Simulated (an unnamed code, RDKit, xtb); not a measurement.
# Isomers of C2H10BNSi, a sample narrowed down

A sample of isomers of C2H10BNSi is drawn. Aim: find which of them has the lowest free energy at 298.15 K, then its properties. The sample is small against all isomers, and the most stable one of this formula need not be in it.

Plan: many cheap relaxations first (GFN2-xTB), then density-functional screening, relaxation at r2SCAN-D4/def2-SVP, vibrations (at GFN2-xTB) and a final energy. The numbers are computed, not measured.

**1. Possible bonding patterns**

Isomers were taken from a list of plausible structures; this is a sample, not all of them. That gives 14 candidates.

| label | SMILES | spin |
| --- | --- | --- |
| c082 | BNCC[SiH3] | singlet |
| c141 | C[C@H]([SiH3])BN | singlet |
| c358 | CNBC[SiH3] | singlet |
| c398 | [SiH3][C@@H]1[BH2-][NH2+]C1 | singlet |
| c424 | CBN[SiH2]C | singlet |
| c432 | CBNC[SiH3] | singlet |
| c443 | NBCC[SiH3] | singlet |
| c484 | CB(C)[SiH2]N | singlet |
| c523 | [BH3-][NH2+][SiH2]C=C | singlet |
| c647 | CBN(C)[SiH3] | singlet |
| c680 | CB[SiH2]NC | singlet |
| c790 | [NH3+][BH2-][C@@H]1C[SiH2]1 | singlet |
| c852 | BN(C)C[SiH3] | singlet |
| c975 | BN[SiH2]CC | singlet |

Candidates are built by distance geometry, with a force field where one applies, in up to four conformers (letters a to d).

**2. First filter: tight binding**

All 49 starts are relaxed the same way. One of them, c523d (taken from a list of plausible isomers, embedded by distance geometry and UFF), in full:

The input, start.xyz:

```xyz
15
c523d
C     -0.518773     0.822104     0.106005
C     -0.874436     1.197111     1.314442
B     -0.646523    -1.014675    -2.869946
N     -0.737611     0.508835    -2.861285
Si    -1.571655     1.088889    -1.369188
H     -0.113118    -1.376638    -3.893854
H     -1.789423    -1.435911    -2.912182
H     -0.041916    -1.400985    -1.980485
H     -1.316085     0.870905    -3.745349
H      0.181435     0.954561    -2.926758
H     -1.873004     2.491606    -1.543246
H     -2.862831     0.361297    -1.229336
H      0.486575     0.387823    -0.057279
H     -0.288014     1.002493     2.111507
H     -1.902840     1.619177     1.463617
```

Started as:

```console
$ xtb start.xyz --gfn 2 --opt
```

Log, shortened:

```text
* xtb version 6.7.1
[...]
          :  # basis functions                  36          :
[...]
          :  # electrons                        30          :
[...]
          :  Hamiltonian                  GFN2-xTB          :
[...]
          :  net charge                          0          :
          :  unpaired electrons                  0          :
[...]
   *** convergence criteria satisfied after 14 iterations ***
[...]
   *** GEOMETRY OPTIMIZATION CONVERGED AFTER 24 ITERATIONS ***
[...]
   *** convergence criteria satisfied after 3 iterations ***
[...]
         ::                     SUMMARY                     ::
         :::::::::::::::::::::::::::::::::::::::::::::::::::::
         :: total energy             -15.238363948009 Eh    ::
         :: gradient norm              0.000601623848 Eh/a0 ::
         :: HOMO-LUMO gap              2.769321778568 eV    ::
         ::.................................................::
         :: SCC energy               -15.453462471389 Eh    ::
         :: -> isotropic ES            0.063862487038 Eh    ::
         :: -> anisotropic ES          0.009557754308 Eh    ::
         :: -> anisotropic XC          0.006738081639 Eh    ::
         :: -> dispersion             -0.009888168788 Eh    ::
         :: repulsion energy           0.215098523379 Eh    ::
         :: add. restraining           0.000000000000 Eh    ::
         :: total charge              -0.000000000000 e     ::
         :::::::::::::::::::::::::::::::::::::::::::::::::::::
[...]
        15        2.0000           -0.3585373              -9.7563 (HOMO)
        16                         -0.2567666              -6.9870 (LUMO)
[...]
     #   Z          covCN         q      C6AA      α(0)
     1   6 C        2.784    -0.126    31.187     9.147
     2   6 C        2.848    -0.075    29.852     8.955
     3   5 B        3.594     0.190    18.875     7.133
     4   7 N        3.330    -0.302    27.760     7.825
     5  14 Si       3.555     0.511    98.643    19.124
     6   1 H        0.930    -0.189    10.035     4.953
     7   1 H        0.931    -0.190    10.053     4.958
     8   1 H        0.931    -0.190    10.068     4.961
     9   1 H        0.861     0.173     1.253     1.754
    10   1 H        0.860     0.180     1.213     1.725
    11   1 H        0.915    -0.087     5.133     3.544
    12   1 H        0.919    -0.043     3.933     3.102
    13   1 H        0.925     0.063     2.160     2.299
    14   1 H        0.926     0.051     2.312     2.378
[...]
     #   Z sym  total        # sym  WBO       # sym  WBO       # sym  WBO
 ---------------------------------------------------------------------------
     1   6 C    3.981 --     2 C    1.986    13 H    0.962     5 Si   0.935
     2   6 C    3.990 --     1 C    1.986    15 H    0.981    14 H    0.973
     3   5 B    3.494 --     7 H    0.958     8 H    0.957     6 H    0.951
                             4 N    0.606
     4   7 N    3.462 --     9 H    0.964    10 H    0.957     5 Si   0.834
                             3 B    0.606
     5  14 Si   3.628 --     1 C    0.935    12 H    0.888    11 H    0.880
                             4 N    0.834
     6   1 H    0.964 --     3 B    0.951
     7   1 H    0.964 --     3 B    0.958
     8   1 H    0.964 --     3 B    0.957
     9   1 H    0.970 --     4 N    0.964
    10   1 H    0.968 --     4 N    0.957
[...]
molecular dipole:
                 x           y           z       tot (Debye)
 q only:       -0.472       1.847       0.809
   full:       -0.224       2.022       0.625       5.408
molecular quadrupole (traceless):
[...]
          | TOTAL ENERGY              -15.238363948009 Eh   |
          | GRADIENT NORM               0.000601623848 Eh/α |
          | HOMO-LUMO GAP               2.769321778568 eV   |
           -------------------------------------------------
[...]
```

**3. The minima found**

49 of the 49 relaxations converged; 11 ended on a minimum already found. 38 distinct structures remain, the lowest 22 here:

| label | start | SMILES after | spin | energy (kcal/mol) |
| --- | --- | --- | --- | --- |
| c647b | drawn | CBN(C)[SiH3] | singlet | 0.0 |
| c647a | drawn | CBN(C)[SiH3] | singlet | 0.4 |
| c975a | drawn | BN[SiH2]CC | singlet | 2.0 |
| c975c | drawn | BN[SiH2]CC | singlet | 2.0 |
| c424d | drawn | CBN[SiH2]C | singlet | 2.1 |
| c424a | drawn | CBN[SiH2]C | singlet | 2.3 |
| c975d | drawn | BN[SiH2]CC | singlet | 2.3 |
| c424b | drawn | CBN[SiH2]C | singlet | 2.4 |
| c424c | drawn | CBN[SiH2]C | singlet | 2.9 |
| c852d | drawn | BN(C)C[SiH3] | singlet | 13.9 |
| c082c | drawn | BNCC[SiH3] | singlet | 14.6 |
| c082b | drawn | BNCC[SiH3] | singlet | 14.6 |
| c082a | drawn | BNCC[SiH3] | singlet | 14.8 |
| c852a | drawn | BN(C)C[SiH3] | singlet | 15.2 |
| c358a | drawn | CNBC[SiH3] | singlet | 18.2 |
| c358c | drawn | CNBC[SiH3] | singlet | 18.7 |
| c432a | drawn | CBNC[SiH3] | singlet | 18.9 |
| c432c | drawn | CBNC[SiH3] | singlet | 20.2 |
| c141c | drawn | C[C@H]([SiH3])BN | singlet | 20.7 |
| c141a | drawn | C[C@H]([SiH3])BN | singlet | 20.7 |
| c443c | drawn | NBCC[SiH3] | singlet | 21.8 |
| c443b | drawn | NBCC[SiH3] | singlet | 21.8 |

**4. Single points on the low minima**

A choice of the minima (the low ones first, few conformers of a pattern, up to a cap) and the lowest that fell apart get a single point at r2SCAN-D4/def2-SVP on the tight-binding geometry, and one at HF/STO-3G for comparison. The lowest singlets are also tried as triplets at the same geometry (label ending in t). Within 30 kcal/mol but not screened, among others: c975d, c424b, c424c, c082a, c443c, c443b, c443a, c443d. The first, c647b:

The input, input.yaml:

```yaml
crystal:
  periodic: [false, false, false]
  atoms:
    - {symbol: C, position_ang: [-1.794489, -2.170248, 0.702064]}
    - {symbol: C, position_ang: [1.058372, -2.067960, -0.061692]}
    - {symbol: B, position_ang: [-1.234296, -1.222000, -0.437469]}
    - {symbol: N, position_ang: [0.129464, -1.194290, -0.764039]}
    - {symbol: Si, position_ang: [0.846769, -0.228814, -2.032268]}
    - {symbol: H, position_ang: [-2.879735, -2.154768, 0.763189]}
    - {symbol: H, position_ang: [-1.488565, -3.206023, 0.559077]}
    - {symbol: H, position_ang: [-1.414968, -1.871485, 1.679817]}
    - {symbol: H, position_ang: [-1.946693, -0.507064, -1.035752]}
    - {symbol: H, position_ang: [0.879615, -2.030139, 1.012668]}
    - {symbol: H, position_ang: [0.938252, -3.102394, -0.392811]}
    - {symbol: H, position_ang: [2.089177, -1.769137, -0.249753]}
    - {symbol: H, position_ang: [-0.184861, 0.623333, -2.605205]}
    - {symbol: H, position_ang: [1.417927, -1.136265, -3.036954]}
    - {symbol: H, position_ang: [1.925060, 0.558847, -1.419519]}
basis:
  gaussian: {orbitals: def2-SVP}
hamiltonian: {xc: {name: r2SCAN}, dispersion: d4}
scf: {lower_state_search: off}
```

Started as:

```console
$ dft run input.yaml --threads 2 --pin off --max-ram 4350MiB --events-out events.jsonl --progress --plain --runs-dir runs
```

Log, shortened:

```text
Warning: RAYON_NUM_THREADS=2 ignored (pool sized by the plan → 2); use --threads N
Functional definition: r2SCAN
  name "r2SCAN"
[...]
1418 factors; their error is unknown
[...]
mean field -12273.02904792 eV, -451.0254985530 hartree, gradient 6.2e-6 eV, S^2 0.000000; 0 other end points of the search recorded, 0 dependent functions left out
reference -12273.02905958 eV, -451.0254989816 hartree; 24, 24 occupied and 100, 100 virtual orbitals, 1418 factors
Total energy: -12273.11042105 eV, -451.0284889605 hartree
Checks for a lower state left out: stability, starts, cluster_reference, orbital_swaps, neighbouring_geometries, increment
```

It took 2 s on 2 threads of Intel Xeon at 2.70GHz, shared host.

Relative energies in kcal/mol, each column from its lowest structure that stays in one piece:

| label | SMILES | spin | GFN2-xTB | HF/STO-3G | r2SCAN-D4/def2-SVP |
| --- | --- | --- | --- | --- | --- |
| c424a | CBN[SiH2]C | singlet | 2.3 | 0.8 | 0.0 |
| c424d | CBN[SiH2]C | singlet | 2.1 | 0.0 | 0.0 |
| c975c | BN[SiH2]CC | singlet | 2.0 | 11.6 | 14.2 |
| c975a | BN[SiH2]CC | singlet | 2.0 | 11.5 | 14.8 |
| c141c | C[C@H]([SiH3])BN | singlet | 20.7 | 26.3 | 18.2 |
| c647b | CBN(C)[SiH3] | singlet | 0.0 | 16.4 | 18.6 |
| c141a | C[C@H]([SiH3])BN | singlet | 20.7 | 26.5 | 19.0 |
| c647a | CBN(C)[SiH3] | singlet | 0.4 | 16.3 | 19.2 |
| c358a | CNBC[SiH3] | singlet | 18.2 | 24.1 | 21.6 |
| c358c | CNBC[SiH3] | singlet | 18.7 | 25.3 | 21.9 |
| c432c | CBNC[SiH3] | singlet | 20.2 | 27.0 | 27.0 |
| c432a | CBNC[SiH3] | singlet | 18.9 | 26.3 | 27.0 |
| c082b | BNCC[SiH3] | singlet | 14.6 | 33.7 | 35.1 |
| c082c | BNCC[SiH3] | singlet | 14.6 | 33.7 | 35.2 |
| c852a | BN(C)C[SiH3] | singlet | 15.2 | 38.1 | 42.9 |
| c852d | BN(C)C[SiH3] | singlet | 13.9 | 37.8 | 43.7 |
| c424at | CBN[SiH2]C | triplet | – | – | 140.5 |
| c975ct | BN[SiH2]CC | triplet | – | – | 149.3 |

Measured from c424a, GFN2-xTB misplaces c852d by 32 kcal/mol against r2SCAN-D4/def2-SVP, so minima dropped on its energies alone could hide the lowest isomer.

**5. Relaxing the best candidates**

4 candidates are relaxed at r2SCAN-D4/def2-SVP (chosen among the lowest in one piece, one conformer a pattern). The first, c424a:

The input, input.yaml:

```yaml
crystal:
  periodic: [false, false, false]
  atoms:
    - {symbol: C, position_ang: [-1.598624, -1.511921, -2.791865]}
    - {symbol: C, position_ang: [0.011915, 2.248685, 0.331070]}
    - {symbol: B, position_ang: [-2.033503, 0.003221, -2.699446]}
    - {symbol: "N", position_ang: [-1.465024, 0.863538, -1.753810]}
    - {symbol: Si, position_ang: [-0.252406, 0.579749, -0.530829]}
    - {symbol: H, position_ang: [-2.463926, -2.172009, -2.756983]}
    - {symbol: H, position_ang: [-1.109273, -1.707606, -3.745261]}
    - {symbol: H, position_ang: [-0.914896, -1.813020, -2.002780]}
    - {symbol: H, position_ang: [-2.842943, 0.434681, -3.437382]}
    - {symbol: H, position_ang: [-1.803243, 1.815396, -1.775623]}
    - {symbol: H, position_ang: [0.996705, 0.127816, -1.158513]}
    - {symbol: H, position_ang: [-0.735638, -0.418369, 0.433537]}
    - {symbol: H, position_ang: [0.758640, 2.158068, 1.112867]}
    - {symbol: H, position_ang: [-0.900624, 2.613771, 0.794103]}
    - {symbol: H, position_ang: [0.357943, 3.011121, -0.361735]}
basis:
  gaussian: {orbitals: def2-SVP}
hamiltonian: {xc: r2scan, dispersion: d4}
scf: {lower_state_search: off}
relax: {f_tol: 0.006}
```

Started as:

```console
$ dft run input.yaml --threads 2 --pin off --max-ram 4350MiB --events-out events.jsonl --progress --plain --runs-dir runs
```

Log, shortened:

```text
Warning: RAYON_NUM_THREADS=2 ignored (pool sized by the plan → 2); use --threads N
[...]
Functional definition: r2SCAN
  name "r2SCAN"
[...]
1418 factors; their error is unknown
[...]
mean field -12273.83994125 eV, -451.0552983334 hartree, gradient 3.3e-6 eV, S^2 0.000000; 0 other end points of the search recorded, 0 dependent functions left out
[...]
reference -12273.83995334 eV, -451.0552987776 hartree; 24, 24 occupied and 100, 100 virtual orbitals, 1418 factors
relax step   1: F+E_penalty+E_count = -12273.91629085 eV  Δ(F+E_penalty+E_count) = +0.000e0 eV  max|allowed force component| = 9.000e-1 eV/Å  Δτ_max = 0.0000 Å  (18 SCF iters, accepted)
[...]
relax step   3: F+E_penalty+E_count = -12274.00336312 eV  Δ(F+E_penalty+E_count) = -9.647e-3 eV  max|allowed force component| = 9.007e-2 eV/Å  Δτ_max = 0.0232 Å  (20 SCF iters, accepted)
[...]
Atom 6 at    -1.186932    -1.754081    -3.776838 Å, force    -0.001744     0.001232     0.003868 eV/Å
Atom 7 at    -0.814402    -1.812404    -2.033174 Å, force    -0.001971     0.000142    -0.001596 eV/Å
Atom 8 at    -2.858854     0.404424    -3.504258 Å, force    -0.001624     0.000032     0.000278 eV/Å
Atom 9 at    -1.848647     1.868612    -1.841656 Å, force     0.001365    -0.000471    -0.000702 eV/Å
Atom 10 at     0.995590     0.131447    -1.156842 Å, force    -0.000085     0.000852    -0.000202 eV/Å
Atom 11 at    -0.750015    -0.423661     0.413069 Å, force     0.000469     0.000083    -0.001317 eV/Å
Atom 12 at     0.776440     2.106625     1.152514 Å, force    -0.000444     0.000904    -0.000101 eV/Å
Atom 13 at    -0.900976     2.605185     0.835265 Å, force    -0.000078    -0.000541    -0.000558 eV/Å
Atom 14 at     0.390904     3.016026    -0.326528 Å, force    -0.000162     0.000509     0.000257 eV/Å
Dipole moment:     0.079816     0.284008     0.191249 e Å
Checks for a lower state left out: stability, starts, cluster_reference, orbital_swaps, neighbouring_geometries, increment
```

Wall time 30 s (2 threads of Intel Xeon at 2.70GHz, shared host).

Energy change by step (eV): 0.0000, -0.0774, -0.0871, -0.0882, -0.0888, -0.0890, -0.0891, -0.0891, -0.0891, -0.0891.

After the run. Bond lengths: C1–B3 1.573 Å, B3–N4 1.413 Å, C2–Si5 1.873 Å, N4–Si5 1.766 Å, C1–H6 1.105 Å, C1–H7 1.105 Å, C1–H8 1.102 Å, B3–H9 1.216 Å, N4–H10 1.018 Å, Si5–H11 1.495 Å, Si5–H12 1.495 Å, C2–H13 1.102 Å, C2–H14 1.102 Å, C2–H15 1.102 Å. Some angles: C1–B3–N4 122.6°, B3–N4–Si5 128.0°, C2–Si5–N4 107.9°, C1–B3–H9 119.8°, N4–B3–H9 117.6°, B3–C1–H6 109.8°, B3–C1–H7 109.8°, B3–C1–H8 115.8°, B3–N4–H10 116.4°, Si5–N4–H10 115.6°.

**6. After refinement**

| label | spin | r2SCAN-D4/def2-SVP (kcal/mol) | r2SCAN-D4/def2-SVP, relaxed (kcal/mol) | time |
| --- | --- | --- | --- | --- |
| c424a | singlet | 0.0 | 0.0 | 30 s |
| c975c | singlet | 14.2 | 13.8 | 42 s |
| c647b | singlet | 18.6 | 18.1 | 2.2 min |
| c141c | singlet | 18.2 | 18.2 | 36 s |

c424a: Bond lengths: C1–B3 1.573 Å, B3–N4 1.413 Å, C2–Si5 1.873 Å, N4–Si5 1.766 Å, C1–H6 1.105 Å, C1–H7 1.105 Å, C1–H8 1.102 Å, B3–H9 1.216 Å, N4–H10 1.018 Å, Si5–H11 1.495 Å, Si5–H12 1.495 Å, C2–H13 1.102 Å, C2–H14 1.102 Å, C2–H15 1.102 Å. Some angles: C1–B3–N4 122.6°, B3–N4–Si5 128.0°, C2–Si5–N4 107.9°, C1–B3–H9 119.8°, N4–B3–H9 117.6°, B3–C1–H6 109.8°, B3–C1–H7 109.8°, B3–C1–H8 115.8°, B3–N4–H10 116.4°, Si5–N4–H10 115.6°.

c975c: Bond lengths: C1–C2 1.533 Å, B3–N4 1.404 Å, C1–Si5 1.875 Å, N4–Si5 1.769 Å, B3–H6 1.210 Å, B3–H7 1.211 Å, N4–H8 1.020 Å, Si5–H9 1.498 Å, Si5–H10 1.498 Å, C1–H11 1.104 Å, C1–H12 1.104 Å, C2–H13 1.102 Å, C2–H14 1.102 Å, C2–H15 1.102 Å. Some angles: C2–C1–Si5 112.7°, B3–N4–Si5 128.6°, C1–Si5–N4 111.4°, C1–C2–H13 111.7°, C1–C2–H14 111.4°, C1–C2–H15 111.7°, C2–C1–H11 110.7°, C2–C1–H12 110.6°, Si5–C1–H11 108.4°, Si5–C1–H12 108.5°.

c647b: Bond lengths: C1–B3 1.573 Å, C2–N4 1.463 Å, B3–N4 1.417 Å, N4–Si5 1.769 Å, C1–H6 1.105 Å, C1–H7 1.100 Å, C1–H8 1.105 Å, B3–H9 1.216 Å, C2–H10 1.098 Å, C2–H11 1.105 Å, C2–H12 1.105 Å, Si5–H13 1.485 Å, Si5–H14 1.497 Å, Si5–H15 1.497 Å. Some angles: C1–B3–N4 126.0°, C2–N4–B3 124.2°, C2–N4–Si5 114.5°, B3–N4–Si5 121.3°, C1–B3–H9 118.1°, N4–B3–H9 115.9°, B3–C1–H6 109.1°, B3–C1–H7 117.4°, B3–C1–H8 109.1°, N4–C2–H10 110.9°.

c141c: Bond lengths: C1–C2 1.536 Å, C2–B3 1.576 Å, B3–N4 1.397 Å, C2–Si5 1.894 Å, C1–H6 1.105 Å, C1–H7 1.104 Å, C1–H8 1.102 Å, C2–H9 1.109 Å, Si5–H10 1.498 Å, Si5–H11 1.494 Å, Si5–H12 1.498 Å, B3–H13 1.214 Å, N4–H14 1.014 Å, N4–H15 1.012 Å. Some angles: C1–C2–B3 115.9°, C1–C2–Si5 111.7°, B3–C2–Si5 107.7°, C2–B3–N4 121.8°, C1–C2–H9 110.5°, B3–C2–H9 106.9°, Si5–C2–H9 103.1°, C2–C1–H6 111.4°, C2–C1–H7 111.5°, C2–C1–H8 112.7°.

**7. Harmonic analysis of the finalists**

The lowest few in one piece go on as finalists (c141c drops out). In this search the thermal terms come from GFN2-xTB at its own nearest minimum. The first, c424a:

The input, start.xyz:

```xyz
15
c424a
C     -1.576017    -1.512406    -2.771621
C      0.022506     2.236458     0.359940
B     -2.023077    -0.004781    -2.720767
N     -1.490618     0.916855    -1.791169
Si    -0.275906     0.622827    -0.543479
H     -2.454894    -2.168004    -2.637107
H     -1.186932    -1.754081    -3.776838
H     -0.814402    -1.812404    -2.033174
H     -2.858854     0.404424    -3.504258
H     -1.848647     1.868612    -1.841656
H      0.995590     0.131447    -1.156842
H     -0.750015    -0.423661     0.413069
H      0.776440     2.106625     1.152514
H     -0.900976     2.605185     0.835265
H      0.390904     3.016026    -0.326528
```

Started as:

```console
$ xtb start.xyz --gfn 2 --ohess tight
```

Log, shortened:

```text
* xtb version 6.7.1
[...]
          :  # basis functions                  36          :
[...]
          :  # electrons                        30          :
[...]
          :  Hamiltonian                  GFN2-xTB          :
[...]
          :  net charge                          0          :
          :  unpaired electrons                  0          :
[...]
   *** convergence criteria satisfied after 14 iterations ***
[...]
   *** GEOMETRY OPTIMIZATION CONVERGED AFTER 8 ITERATIONS ***
[...]
   *** convergence criteria satisfied after 3 iterations ***
[...]
         ::                     SUMMARY                     ::
         :::::::::::::::::::::::::::::::::::::::::::::::::::::
         :: total energy             -15.311677193527 Eh    ::
         :: gradient norm              0.000253595987 Eh/a0 ::
         :: HOMO-LUMO gap              5.346245454127 eV    ::
         ::.................................................::
         :: SCC energy               -15.520991164533 Eh    ::
         :: -> isotropic ES            0.046994471551 Eh    ::
         :: -> anisotropic ES          0.008477215882 Eh    ::
         :: -> anisotropic XC          0.004663430422 Eh    ::
         :: -> dispersion             -0.008391189848 Eh    ::
         :: repulsion energy           0.209313971006 Eh    ::
         :: add. restraining           0.000000000000 Eh    ::
         :: total charge              -0.000000000000 e     ::
         :::::::::::::::::::::::::::::::::::::::::::::::::::::
[...]
        15        2.0000           -0.3914109             -10.6508 (HOMO)
        16                         -0.1949399              -5.3046 (LUMO)
[...]
molecular dipole:
                 x           y           z       tot (Debye)
 q only:        0.205       0.149       0.283
   full:        0.134       0.395       0.292       1.294
molecular quadrupole (traceless):
[...]
          | TOTAL ENERGY              -15.311677193531 Eh   |
          | TOTAL ENTHALPY            -15.183591845880 Eh   |
          | TOTAL FREE ENERGY         -15.225796794933 Eh   |
          | GRADIENT NORM               0.000253529445 Eh/α |
[...]
```

**8. Thermal terms of the finalists**

As xtb prints them, at 298.15 K, with its own treatment of low modes:

| label | SMILES | spin | lowest mode (cm⁻¹) | zero-point (kcal/mol) | G − E (kcal/mol) |
| --- | --- | --- | --- | --- | --- |
| c424a | CBN[SiH2]C | singlet | 42 | 74.4 | 53.9 |
| c975c | BN[SiH2]CC | singlet | 46 | 74.5 | 54.3 |
| c647b | CBN(C)[SiH3] | singlet | 75i | 73.1 | 54.0 |

c647b keeps an imaginary mode, so the thermal terms were not taken at a true minimum.

(Part 1 of 2 ends here.)
